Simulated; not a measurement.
# BaC2: a trial structure relaxed

Aim: relax BaC2 from this start, random cell with space group Pma2 (No. 28), and see where it ends.

Program: an electronic-structure code. Level of theory: DFT PBE, scalar-relativistic, plane waves, PAW. These are calculated values, not measurements.

2 further runs of the same task are left out: 2 set aside as unsound or not needed.

**1. The starting structure**

It takes space group Pma2 (No. 28, orthorhombic). Conventional cell: a = 4.422 Å, b = 6.599 Å, c = 5.966 Å, α = 90.00°, β = 90.00°, γ = 90.00°. Ba (site symmetry m) has 2 C at 1.98 Å as nearest neighbours. C (site symmetry 1) is surrounded by 1 C at 1.84 Å and 1 Ba at 1.98 Å.

Coordinates:

```
Ba C
1.0
     4.42216    0.00000    0.00000
     0.00000    6.59852    0.00000
     0.00000    0.00000    5.96630
Ba C
2 4
Cartesian
  3.3166 1.6496 2.4107
  1.1055 4.9489 2.4107
  0.0000 2.3781 3.8785
  2.2111 2.3781 3.8785
  0.0000 4.2204 3.8785
  2.2111 4.2204 3.8785
```

This is candidate A: random cell with space group Pma2 (No. 28).

**2. Coarse relaxation (candidate A)**

The input, input.yaml:

```yaml
crystal:
  lattice:
    - [4.4221564995, 0.0, 0.0]
    - [0.0, 6.5985248057, 0.0]
    - [0.0, 0.0, 5.9663003759]
  atoms:
    - { symbol: Ba, position: [0.75, 0.25, 0.4040569919] }
    - { symbol: Ba, position: [0.25, 0.75, 0.4040569919] }
    - { symbol: C, position: [0.0, 0.3604024608, 0.6500693615] }
    - { symbol: C, position: [0.5, 0.3604024608, 0.6500693615] }
    - { symbol: C, position: [0.0, 0.6395975392, 0.6500693615] }
    - { symbol: C, position: [0.5, 0.6395975392, 0.6500693615] }
basis:
  ecutwfc: 420
kpoints:
  mp_grid: { grid: [4, 4, 4] }
hamiltonian:
  xc: pbe
scf:
  occupations: { method: gaussian, width: 0.1 }
  lower_state_search: "off"
output:
  forces: true
  stress: true
  eigenvalues: true
relax:
  adjacent_minimum: "off"
  f_tol: 0.04
  max_steps: 70
  cell: { stress_tol: 0.4 }
```

Run with:

```console
dft run input.yaml --threads 1 --pin off --max-ram 2560MiB --backend cpu --events-out ev --progress --plain --runs-dir out
```

Standard output:

```text
Warning: RAYON_NUM_THREADS=1 ignored (pool sized by the plan → 1); use --threads N
Engine: dft, x86_64-unknown-linux-gnu
Pseudopotentials: kind: paw
Pseudopotential: Ba, paw, valence charge 10, recommended cutoff 420 eV (normal), Ba.paw
Pseudopotential: C, paw, valence charge 4, recommended cutoff 420 eV (normal), C.paw
Functional definition: PBE
  parameter kappa = 0.804
  parameter beta = 0.06672455060314922
  exchange = pbe_x(kappa = kappa, mu = beta*pi^2/3)
  correlation = pbe_c(beta = beta)
Crystal: 6 atoms, lattice volume = 174.095 Å³
Basis set: ecut = 420 eV, 3415 PW (Γ), exchange–correlation on 60×90×80 points (8 copies of the dense FFT grid, shifted against one another)
Bands: 24, of which v1, the nominal top of the filled ones, is band 18 counted from 1 (17 counted from 0)
Symmetry: 4 space group operations
Space group: Pma2 (ITA 28), of the structure as read, at distance tolerance 5.6e-5 Å
k-points: 27 of 64 (time reversal used)
Non-local potential: Ba, projectors of the file, l = 0: 3, l = 1: 2, l = 2: 2, l = 3: 2
Non-local potential: C, projectors of the file, l = 0: 2, l = 1: 2, l = 2: 1
PAW form: soft (Blöchl's): semilocal exchange-correlation on the pseudo side does not see the compensation charge
PAW one-centre angular grid: Ba, 194 points (default); XC on 64 Gauss nodes
PAW one-centre angular grid: C, 110 points (default); XC on 64 Gauss nodes
Initial density: superposition of atomic densities (neutral atoms: chi_scale 0, normalization atom), corrected by the library's trained network
Initial wavefunctions: pseudopotential atomic-orbital guess
Functional: x = pbe(κ = 0.804, μ = 0.2195149727645171), c = pbe(β = 0.06672455060314922)
SCF iter   1: F=—  HF=-12883.147447 eV  |F-HF|=—  |Δ(HF+E_count)|=         —  Δρ=2.07e-2  dr2=1.17e0  ethr=1.77e-3  ⟨swp⟩=6.6  Hψ=3821  notcnv=0
preconditioner: auto → LDOS  [metal: Δε(μ)=0.067 eV  Ē_g=9.569 eV  σ=0.100 eV  W_gap=0.35  n_scr=28 (ndim 8)  ℏωp=15.9 eV  f_vac=0.236  D(μ)=1.73/eV (n_scr^D=4)  β→1.0]
SCF iter   2: F=—  HF=-12883.074494 eV  |F-HF|=—  |Δ(HF+E_count)|=   7.30e-2  Δρ=1.70e-2  dr2=7.18e-1  ethr=1.77e-3  ⟨swp⟩=3.1  Hψ=1372  notcnv=0  defer=41
SCF iter   3: F=—  HF=-12882.913047 eV  |F-HF|=—  |Δ(HF+E_count)|=   1.61e-1  Δρ=2.06e-3  dr2=1.59e-2  ethr=1.77e-3  ⟨swp⟩=2.1  Hψ=972  notcnv=0  defer=41
SCF iter   4: F=—  HF=-12882.913626 eV  |F-HF|=—  |Δ(HF+E_count)|=   5.79e-4  Δρ=5.86e-4  dr2=9.22e-4  ethr=4.41e-5  ⟨swp⟩=2.0  Hψ=1050  notcnv=0  defer=41
SCF iter   5: F=—  HF=-12882.914092 eV  |F-HF|=—  |Δ(HF+E_count)|=   4.66e-4  Δρ=2.02e-4  dr2=1.72e-4  ethr=2.56e-6  ⟨swp⟩=2.2  Hψ=1034  notcnv=0  defer=41
SCF iter   6: F=—  HF=-12882.914092 eV  |F-HF|=—  |Δ(HF+E_count)|=   3.52e-7  Δρ=6.66e-5  dr2=1.45e-5  ethr=4.79e-7  ⟨swp⟩=2.0  Hψ=963  notcnv=0  defer=41
SCF iter   7: F=—  HF=-12882.914155 eV  |F-HF|=—  |Δ(HF+E_count)|=   6.35e-5  Δρ=2.19e-5  dr2=1.46e-6  ethr=4.02e-8  ⟨swp⟩=2.1  Hψ=995  notcnv=0  defer=41
SCF iter   8: F=-12882.914155 eV  HF=-12882.914155 eV  |F-HF|=6.90e-9  |Δ(HF+E_count)|=   7.15e-8  Δρ=5.93e-6  dr2=9.71e-8  ethr=2.78e-10  ⟨swp⟩=10.7  Hψ=3801  notcnv=0
SCF 1 converged in 8 iterations: F = -12882.914155 eV  dr2 = 9.71e-8
relax step   1: F+E_penalty+E_count = -12882.91415492 eV  Δ(F+E_penalty+E_count) = +0.000e0 eV  max|allowed force component| = 1.014e1 eV/Å  Δτ_max = 0.0000 Å  P = +9.080 GPa  Ω = 174.095 Å³  (8 SCF iters, dr2 threshold 1.00e-7 eV, accepted)
Crystal: 6 atoms, lattice volume = 169.707 Å³
Basis set: ecut = 420 eV, 3305 PW (Γ), exchange–correlation on 60×90×80 points (8 copies of the dense FFT grid, shifted against one another)
Initial density: handed on by an earlier stage of this run
Initial wavefunctions: those handed on with the density
iter 1 solved again at ethr=1.23e-3 eV; its pass at ethr=3.10e-3 eV (dr2=4.45e-1 eV) is discarded
SCF iter   1: F=—  HF=-12891.094740 eV  |F-HF|=—  |Δ(HF+E_count)|=         —  Δρ=2.07e-2  dr2=4.45e-1  ethr=1.23e-3  ⟨swp⟩=1.0  Hψ=4470  notcnv=0
preconditioner: auto → LDOS  [metal: Δε(μ)=0.028 eV  Ē_g=9.695 eV  σ=0.100 eV  W_gap=0.16  n_scr=28 (ndim 8)  ℏωp=16.1 eV  f_vac=0.170  D(μ)=4.64/eV (n_scr^D=34)  β→1.0]
SCF iter   2: F=—  HF=-12891.039050 eV  |F-HF|=—  |Δ(HF+E_count)|=   5.57e-2  Δρ=8.02e-3  dr2=2.37e-1  ethr=1.23e-3  ⟨swp⟩=3.2  Hψ=1387  notcnv=0
SCF iter   3: F=—  HF=-12891.002719 eV  |F-HF|=—  |Δ(HF+E_count)|=   3.63e-2  Δρ=1.65e-3  dr2=8.13e-3  ethr=6.58e-4  ⟨swp⟩=2.0  Hψ=1018  notcnv=0  defer=11
SCF iter   4: F=—  HF=-12891.003243 eV  |F-HF|=—  |Δ(HF+E_count)|=   5.25e-4  Δρ=8.69e-4  dr2=3.19e-3  ethr=2.26e-5  ⟨swp⟩=2.0  Hψ=969  notcnv=0  defer=11
SCF iter   5: F=—  HF=-12891.002893 eV  |F-HF|=—  |Δ(HF+E_count)|=   3.50e-4  Δρ=2.84e-4  dr2=3.61e-4  ethr=8.86e-6  ⟨swp⟩=2.3  Hψ=866  notcnv=0  defer=11
SCF iter   6: F=—  HF=-12891.002847 eV  |F-HF|=—  |Δ(HF+E_count)|=   4.63e-5  Δρ=7.10e-5  dr2=1.42e-5  ethr=1.00e-6  ⟨swp⟩=2.3  Hψ=830  notcnv=0  defer=11
SCF iter   7: F=—  HF=-12891.002848 eV  |F-HF|=—  |Δ(HF+E_count)|=   1.42e-6  Δρ=2.43e-5  dr2=1.27e-6  ethr=3.96e-8  ⟨swp⟩=2.2  Hψ=1056  notcnv=0  defer=11
SCF iter   8: F=-12891.002849 eV  HF=-12891.002849 eV  |F-HF|=3.59e-8  |Δ(HF+E_count)|=   8.14e-7  Δρ=7.22e-6  dr2=1.48e-7  ethr=1.67e-9  ⟨swp⟩=8.4  Hψ=3509  notcnv=0
SCF 2 converged in 8 iterations: F = -12891.002849 eV  dr2 = 1.48e-7
relax step   2: F+E_penalty+E_count = -12891.00284897 eV  Δ(F+E_penalty+E_count) = -8.089e0 eV  max|allowed force component| = 6.345e0 eV/Å  Δτ_max = 0.1922 Å  P = +0.798 GPa  Ω = 169.707 Å³  energy of the carried Pulay correction = +3.000e-3 eV  (8 SCF iters, dr2 threshold 6.00e-7 eV, accepted)
Crystal: 6 atoms, lattice volume = 169.231 Å³
Basis set: ecut = 420 eV, 3317 PW (Γ), exchange–correlation on 60×90×80 points (8 copies of the dense FFT grid, shifted against one another)
SCF iter   1: F=—  HF=-12893.499726 eV  |F-HF|=—  |Δ(HF+E_count)|=         —  Δρ=5.44e-2  dr2=5.21e0  ethr=3.10e-3  ⟨swp⟩=10.6  Hψ=4105  notcnv=0
preconditioner: auto → LDOS  [metal: Δε(μ)=0.005 eV  Ē_g=10.203 eV  σ=0.100 eV  W_gap=0.03  n_scr=28 (ndim 8)  ℏωp=15.8 eV  f_vac=0.184  D(μ)=7.09/eV (n_scr^D=62)  β→1.0]
SCF iter   2: F=—  HF=-12892.400438 eV  |F-HF|=—  |Δ(HF+E_count)|=    1.10e0  Δρ=1.84e-2  dr2=3.22e-1  ethr=3.10e-3  ⟨swp⟩=3.0  Hψ=1510  notcnv=0  defer=30
SCF iter   3: F=—  HF=-12892.370773 eV  |F-HF|=—  |Δ(HF+E_count)|=   2.97e-2  Δρ=3.01e-3  dr2=3.02e-2  ethr=8.94e-4  ⟨swp⟩=3.0  Hψ=1267  notcnv=0  defer=30
SCF iter   4: F=—  HF=-12892.368265 eV  |F-HF|=—  |Δ(HF+E_count)|=   2.51e-3  Δρ=1.10e-3  dr2=3.51e-3  ethr=8.39e-5  ⟨swp⟩=2.0  Hψ=1169  notcnv=0  defer=30
SCF iter   5: F=—  HF=-12892.368683 eV  |F-HF|=—  |Δ(HF+E_count)|=   4.19e-4  Δρ=4.37e-4  dr2=6.27e-4  ethr=9.76e-6  ⟨swp⟩=2.1  Hψ=979  notcnv=0  defer=30
SCF iter   6: F=—  HF=-12892.368806 eV  |F-HF|=—  |Δ(HF+E_count)|=   1.23e-4  Δρ=2.21e-4  dr2=1.76e-4  ethr=1.74e-6  ⟨swp⟩=2.4  Hψ=990  notcnv=0  defer=30
SCF iter   7: F=—  HF=-12892.368803 eV  |F-HF|=—  |Δ(HF+E_count)|=   2.90e-6  Δρ=4.40e-5  dr2=8.27e-6  ethr=4.90e-7  ⟨swp⟩=2.8  Hψ=1116  notcnv=0  defer=30
SCF iter   8: F=-12892.368806 eV  HF=-12892.368806 eV  |F-HF|=2.34e-7  |Δ(HF+E_count)|=   3.19e-6  Δρ=1.14e-5  dr2=4.47e-7  ethr=1.67e-9  ⟨swp⟩=10.5  Hψ=4254  notcnv=0
SCF 3 converged in 8 iterations: F = -12892.368806 eV  dr2 = 4.47e-7
relax step   3: F+E_penalty+E_count = -12892.36880625 eV  Δ(F+E_penalty+E_count) = -1.366e0 eV  max|allowed force component| = 1.102e1 eV/Å  Δτ_max = 0.1950 Å  P = +14.108 GPa  Ω = 169.231 Å³  energy of the carried Pulay correction = +3.330e-3 eV  (8 SCF iters, dr2 threshold 6.00e-7 eV, accepted)
[... from here on, the SCF cycles and remarks between the steps are left out ...]
relax step   4: F+E_penalty+E_count = -12893.94653333 eV  Δ(F+E_penalty+E_count) = -1.578e0 eV  max|allowed force component| = 3.351e0 eV/Å  Δτ_max = 0.0967 Å  P = +0.041 GPa  Ω = 175.734 Å³  energy of the carried Pulay correction = -1.101e-3 eV  (8 SCF iters, dr2 threshold 6.00e-7 eV, accepted)
relax step   5: F+E_penalty+E_count = -12895.13833556 eV  Δ(F+E_penalty+E_count) = -1.192e0 eV  max|allowed force component| = 2.474e0 eV/Å  Δτ_max = 0.0944 Å  P = -1.185 GPa  Ω = 179.519 Å³  energy of the carried Pulay correction = -3.605e-3 eV  (9 SCF iters, dr2 threshold 6.00e-7 eV, accepted)
relax step   6: F+E_penalty+E_count = -12896.13912516 eV  Δ(F+E_penalty+E_count) = -1.001e0 eV  max|allowed force component| = 2.179e0 eV/Å  Δτ_max = 0.0738 Å  P = -2.636 GPa  Ω = 178.834 Å³  energy of the carried Pulay correction = -3.156e-3 eV  (8 SCF iters, dr2 threshold 6.00e-7 eV, accepted)
relax step   7: F+E_penalty+E_count = -12897.38144798 eV  Δ(F+E_penalty+E_count) = -1.242e0 eV  max|allowed force component| = 2.394e0 eV/Å  Δτ_max = 0.0967 Å  P = -3.958 GPa  Ω = 173.847 Å³  energy of the carried Pulay correction = +1.672e-4 eV  (7 SCF iters, dr2 threshold 6.00e-7 eV, accepted)
relax step   8: F+E_penalty+E_count = -12898.81658883 eV  Δ(F+E_penalty+E_count) = -1.435e0 eV  max|allowed force component| = 3.516e0 eV/Å  Δτ_max = 0.0914 Å  P = -5.155 GPa  Ω = 167.635 Å³  energy of the carried Pulay correction = +4.443e-3 eV  (8 SCF iters, dr2 threshold 6.00e-7 eV, accepted)
relax step   9: F+E_penalty+E_count = -12900.04316912 eV  Δ(F+E_penalty+E_count) = -1.227e0 eV  max|allowed force component| = 1.426e0 eV/Å  Δτ_max = 0.1036 Å  P = -4.001 GPa  Ω = 162.106 Å³  energy of the carried Pulay correction = +8.382e-3 eV  (8 SCF iters, dr2 threshold 6.00e-7 eV, accepted)
relax step  10: F+E_penalty+E_count = -12900.46906531 eV  Δ(F+E_penalty+E_count) = -4.259e-1 eV  max|allowed force component| = 2.693e0 eV/Å  Δτ_max = 0.1933 Å  P = +1.228 GPa  Ω = 157.973 Å³  energy of the carried Pulay correction = +1.141e-2 eV  (7 SCF iters, dr2 threshold 6.00e-7 eV, accepted)
relax step  11: F+E_penalty+E_count = -12900.79101015 eV  Δ(F+E_penalty+E_count) = -3.219e-1 eV  max|allowed force component| = 2.197e0 eV/Å  Δτ_max = 0.1949 Å  P = +1.937 GPa  Ω = 153.205 Å³  energy of the carried Pulay correction = +1.500e-2 eV  (8 SCF iters, dr2 threshold 6.00e-7 eV, accepted)
relax step  12: F+E_penalty+E_count = -12901.15908410 eV  Δ(F+E_penalty+E_count) = -3.681e-1 eV  max|allowed force component| = 2.571e-1 eV/Å  Δτ_max = 0.2000 Å  P = -0.972 GPa  Ω = 150.696 Å³  energy of the carried Pulay correction = +1.694e-2 eV  (8 SCF iters, dr2 threshold 6.00e-7 eV, accepted)
relax step  13: F+E_penalty+E_count = -12901.12214272 eV  Δ(F+E_penalty+E_count) = +3.694e-2 eV  max|allowed force component| = 3.878e-1 eV/Å  Δτ_max = 0.1543 Å  P = +0.803 GPa  Ω = 150.123 Å³  energy of the carried Pulay correction = +1.738e-2 eV  (8 SCF iters, dr2 threshold 6.00e-7 eV, rejected (line search))
relax step  14: F+E_penalty+E_count = -12901.19163193 eV  Δ(F+E_penalty+E_count) = -3.255e-2 eV  max|allowed force component| = 1.396e-1 eV/Å  Δτ_max = 0.0436 Å  P = +0.640 GPa  Ω = 146.322 Å³  energy of the carried Pulay correction = +2.038e-2 eV  (9 SCF iters, accepted)
relax step  15: F+E_penalty+E_count = -12901.19999066 eV  Δ(F+E_penalty+E_count) = -8.359e-3 eV  max|allowed force component| = 1.092e-2 eV/Å  Δτ_max = 0.0379 Å  P = +0.084 GPa  Ω = 147.616 Å³  energy of the carried Pulay correction = +1.935e-2 eV  (7 SCF iters, dr2 threshold 6.00e-7 eV, accepted)
relax step  16: F+E_penalty+E_count = -12901.24660891 eV  Δ(F+E_penalty+E_count) = -4.662e-2 eV  max|allowed force component| = 1.501e-2 eV/Å  Δτ_max = 0.0000 Å  P = +0.387 GPa  Ω = 147.616 Å³  stress off target by 7.37e-1 GPa  SCF on the basis re-selected at this cell (its energy is not comparable with the rows above)  (6 SCF iters)
relax step  17: F+E_penalty+E_count = -12901.25497717 eV  Δ(F+E_penalty+E_count) = -8.368e-3 eV  max|allowed force component| = 2.221e-2 eV/Å  Δτ_max = 0.0251 Å  P = +0.174 GPa  Ω = 150.874 Å³  energy of the carried Pulay correction = -2.860e-3 eV  (6 SCF iters, dr2 threshold 6.00e-7 eV, accepted)
relax step  18: F+E_penalty+E_count = -12901.25554049 eV  Δ(F+E_penalty+E_count) = -5.633e-4 eV  max|allowed force component| = 4.340e-2 eV/Å  Δτ_max = 0.0128 Å  P = +0.008 GPa  Ω = 153.351 Å³  energy of the carried Pulay correction = -5.030e-3 eV  (9 SCF iters, accepted)
relax step  19: F+E_penalty+E_count = -12901.25569775 eV  Δ(F+E_penalty+E_count) = -1.573e-4 eV  max|allowed force component| = 4.982e-2 eV/Å  Δτ_max = 0.0023 Å  P = +0.015 GPa  Ω = 153.321 Å³  energy of the carried Pulay correction = -5.043e-3 eV  (6 SCF iters, dr2 threshold 1.18e-7 eV, accepted)
relax step  20: F+E_penalty+E_count = -12901.25593184 eV  Δ(F+E_penalty+E_count) = -2.341e-4 eV  max|allowed force component| = 1.741e-2 eV/Å  Δτ_max = 0.0051 Å  P = -0.014 GPa  Ω = 153.470 Å³  energy of the carried Pulay correction = -5.181e-3 eV  (6 SCF iters, dr2 threshold 1.55e-7 eV, accepted)
iter 1 solved again at ethr=4.18e-7 eV; its pass at ethr=3.10e-3 eV (dr2=1.50e-4 eV) is discarded
SCF iter   1: F=—  HF=-12901.263357 eV  |F-HF|=—  |Δ(HF+E_count)|=         —  Δρ=1.76e-4  dr2=9.52e-6  ethr=4.18e-7  ⟨swp⟩=3.2  Hψ=5609  notcnv=0
preconditioner: auto → Kerker (q_TF=auto, 2.143 Å⁻¹)  [metal: Δε(μ)=0.090 eV  Ē_g=11.104 eV  σ=0.100 eV  W_gap=0.46  n_scr=24 (ndim 8)  ℏωp=16.6 eV  f_vac=0.000  D(μ)=1.84/eV (n_scr^D=4)]
SCF iter   2: F=—  HF=-12901.263435 eV  |F-HF|=—  |Δ(HF+E_count)|=   7.74e-5  Δρ=9.23e-5  dr2=1.64e-6  ethr=2.65e-8  ⟨swp⟩=2.0  Hψ=836  notcnv=0
SCF iter   3: F=—  HF=-12901.263444 eV  |F-HF|=—  |Δ(HF+E_count)|=   9.26e-6  Δρ=1.68e-5  dr2=5.85e-8  ethr=4.55e-9  ⟨swp⟩=2.0  Hψ=1079  notcnv=0
SCF iter   4: F=-12901.263444 eV  HF=-12901.263444 eV  |F-HF|=3.07e-10  |Δ(HF+E_count)|=   3.84e-7  Δρ=9.27e-7  dr2=3.30e-9  ethr=1.07e-11  ⟨swp⟩=5.4  Hψ=3622  notcnv=0
SCF 21 converged in 4 iterations: F = -12901.263444 eV  dr2 = 3.30e-9
relax step  21: F+E_penalty+E_count = -12901.26344428 eV  Δ(F+E_penalty+E_count) = -7.512e-3 eV  max|allowed force component| = 1.894e-2 eV/Å  Δτ_max = 0.0000 Å  P = +0.048 GPa  Ω = 153.470 Å³  stress off target by 1.33e-1 GPa  SCF on the basis re-selected at this cell (its energy is not comparable with the rows above)  (4 SCF iters)
basis re-selected at this cell: Δ(F+E_penalty+E_count) = -7.512e-3 eV, ΔP = +0.062 GPa vs the last step (what re-selecting the basis moved, of the pressure what is left beyond the Pulay correction that the steps carried, after the strain that the cell walked since its last selection, with what the two solves' SCF thresholds leave and, on support functions, any second-order correction that the steps lacked; it is no measure of the basis error at this ecutwfc). This SCF's stress stands 1.33e-1 GPa from its target on what of the cell is left free (relax.cell.stress_tol is 4.00e-1 GPa) and its largest allowed force component is 1.89e-2 eV/Å (relax.f_tol is 4.00e-2 eV/Å): within both
SCF converged after 4 iterations
Free energy (F): -12901.263444 eV
Harris-Foulkes:  -12901.263444 eV  (|F-HF|=3.07e-10)
Internal energy: -12901.254218 eV  (E = F + TS)
E sigma→0 (E₀):  -12901.258831 eV
Entropy (-TS):   -0.009227 eV (-1.538 meV/atom)
Fermi energy:    6.493228 eV
--- Per-component energies (eV) ---
  E_band       = -189.504251
  E_kinetic    = 694.177391
  E_local      = -2309.438727  (includes V_loc(G=0)·N_el)
  E_nonlocal   = 222.948440
  E_hartree    = 903.931486
  E_xc         = -527.084408
  E_vxc        = -507.653823  (∫ρ·V_xc dr)
  E_paw        = -10848.008820  (= ΣΔE_a)
  E_vpaw       = -97.398307  (= ΣTr[D̂ρ^β])
  E_aug_tail   = 0.000026  (compensation charges beyond the density's cutoff)
  E_ewald      = -1037.779606
  E_smearing   = -0.009227  (= −TS)
  E_closure    = 0.000000  (closes the sum)
  Σ components = -12901.263444   (vs F -12901.263444, Δ=0.00e0)
--- Forces (eV/Å), atoms counted from 1 ---
  atom   1  Ba     0.00000000     0.00880964    -0.00001695
  atom   2  Ba     0.00000000    -0.00880964    -0.00001695
  atom   3  C      0.01894361    -0.00853684     0.00000832
  atom   4  C     -0.01894361    -0.00853684     0.00000832
  atom   5  C     -0.01894361     0.00853684     0.00000832
  atom   6  C      0.01894361     0.00853684     0.00000832
  max |Σ_I F_I| component: 6.18e-7 eV/Å
--- Stress (GPa, compression-positive) ---
        0.000695       0.000000       0.000000
        0.000000       0.133144       0.000000
        0.000000       0.000000       0.008727
  P = ⅓ Tr σ = 0.0475 GPa (0.475 kbar)
--- Band table (eV; the first three rows and the last of 27) ---
  k-point 0: bands = ["-22.0357", "-21.9754", "-10.8824", "-7.9330", "-7.6909", "-7.1330", "-7.1279", "-6.9797", "-6.9409", "-6.6477", "-5.7113", "-1.6788", "0.0942", "0.6242", "4.1030", "4.2235", "4.7902", "5.0124", "6.0807", "7.0899", "7.5869", "8.5082", "9.1105", "9.2722"]
  k-point 1: bands = ["-22.0024", "-21.9475", "-10.9558", "-7.6753", "-7.6361", "-7.5546", "-7.2647", "-7.0739", "-6.7449", "-6.7441", "-6.0338", "-1.6634", "0.4166", "0.5642", "3.6045", "4.2194", "4.5739", "4.7125", "6.5571", "7.6573", "8.2928", "8.4878", "9.0515", "9.4819"]
  k-point 2: bands = ["-21.9687", "-21.9192", "-11.0523", "-7.8611", "-7.5949", "-7.2265", "-7.0692", "-7.0271", "-7.0130", "-6.8912", "-6.5490", "-1.6525", "0.3248", "0.9356", "3.1688", "3.6246", "4.4986", "5.0718", "7.4046", "7.4932", "7.4983", "9.1666", "9.3047", "9.5541"]
  k-point 26: bands = ["-21.9395", "-21.9395", "-10.0067", "-10.0067", "-7.5062", "-7.5062", "-7.1539", "-7.1539", "-7.0545", "-7.0545", "-3.2972", "-3.2972", "1.4539", "1.4539", "1.5857", "1.5857", "7.0522", "7.0522", "7.9645", "7.9645", "8.0865", "8.0865", "8.7302", "8.7302"]
--- Relaxed structure (19 steps of the walk, 18 accepted, 2 SCFs on fresh bases) ---
  F+E_penalty+E_count = -12901.26344428 eV   max|allowed force component| = 1.894e-2 eV/Å   (the final SCF, on the basis selected at the relaxed cell)
  cell:  # Å, volume = 153.4696 Å³
    - [4.879410949168976, 5.14777645179459e-33, -1.6402621607752576e-16]
    - [7.681259271399726e-33, 7.82300907758614, 9.103714692029306e-33]
    - [-2.2130145659735188e-16, 8.231460514056335e-33, 4.020509361950992]
  atoms:
    - { symbol: Ba, position: [0.75, 0.29072806152630415, 0.23473277712740273] }
    - { symbol: Ba, position: [0.25, 0.7092719384736961, 0.23473277712740273] }
    - { symbol: C, position: [0.1111583489962153, 0.4422008743747095, 0.7347314688862991] }
    - { symbol: C, position: [0.3888416510037848, 0.4422008743747095, 0.7347314688862991] }
    - { symbol: C, position: [-0.1111583489962153, 0.5577991256252905, 0.7347314688862991] }
    - { symbol: C, position: [0.6111583489962154, 0.5577991256252905, 0.7347314688862991] }
```

It took 2.1 min on 1 thread of Intel Xeon 6975P-C (Granite Rapids), shared host; peak memory 0.44 GiB.

Step by step:

| step | energy from step 1 (eV/cell) | largest force component (eV/Å) | pressure (GPa) | volume (Å³) |
| --- | --- | --- | --- | --- |
| 1 | 0.0000 | 10.1374 | 9.08 | 174.09 |
| 2 | -8.0887 | 6.3454 | 0.80 | 169.71 |
| 3 | -9.4547 | 11.0220 | 14.11 | 169.23 |
| 4 | -11.0324 | 3.3513 | 0.04 | 175.73 |
| 5 | -12.2242 | 2.4739 | -1.18 | 179.52 |
| 6 | -13.2250 | 2.1794 | -2.64 | 178.83 |
| 7 | -14.4673 | 2.3944 | -3.96 | 173.85 |
| 8 | -15.9024 | 3.5156 | -5.16 | 167.64 |
| 9 | -17.1290 | 1.4265 | -4.00 | 162.11 |
| 10 | -17.5549 | 2.6935 | 1.23 | 157.97 |
| 11 | -17.8769 | 2.1967 | 1.94 | 153.20 |
| 12 | -18.2449 | 0.2571 | -0.97 | 150.70 |
| 13 | -18.2080 | 0.3878 | 0.80 | 150.12 |
| 14 | -18.2775 | 0.1396 | 0.64 | 146.32 |
| 15 | -18.2858 | 0.0109 | 0.08 | 147.62 |
| 16 | -18.3325 | 0.0150 | 0.39 | 147.62 |
| 17 | -18.3408 | 0.0222 | 0.17 | 150.87 |
| 18 | -18.3414 | 0.0434 | 0.01 | 153.35 |
| 19 | -18.3415 | 0.0498 | 0.02 | 153.32 |
| 20 | -18.3418 | 0.0174 | -0.01 | 153.47 |
| 21 | -18.3493 | 0.0189 | 0.05 | 153.47 |

Step 1 is the start. Steps 16, 21 each repeat the geometry before them on a plane-wave basis chosen anew, so the energy can jump there without any move. Step 13 was tried and not accepted.

|  | before | after | change |
| --- | --- | --- | --- |
| a (Å) | 4.422 | 4.879 | +10.3 % |
| b (Å) | 6.599 | 7.823 | +18.6 % |
| c (Å) | 5.966 | 4.021 | -32.6 % |
| volume (Å³/atom) | 29.02 | 25.58 | -11.8 % |
| shortest distance (Å) | 1.842 | 1.355 | -26.5 % |
| space group (0.01 Å) | Pma2 | Pmma | changed |

(Continued in part 2 of 2.)
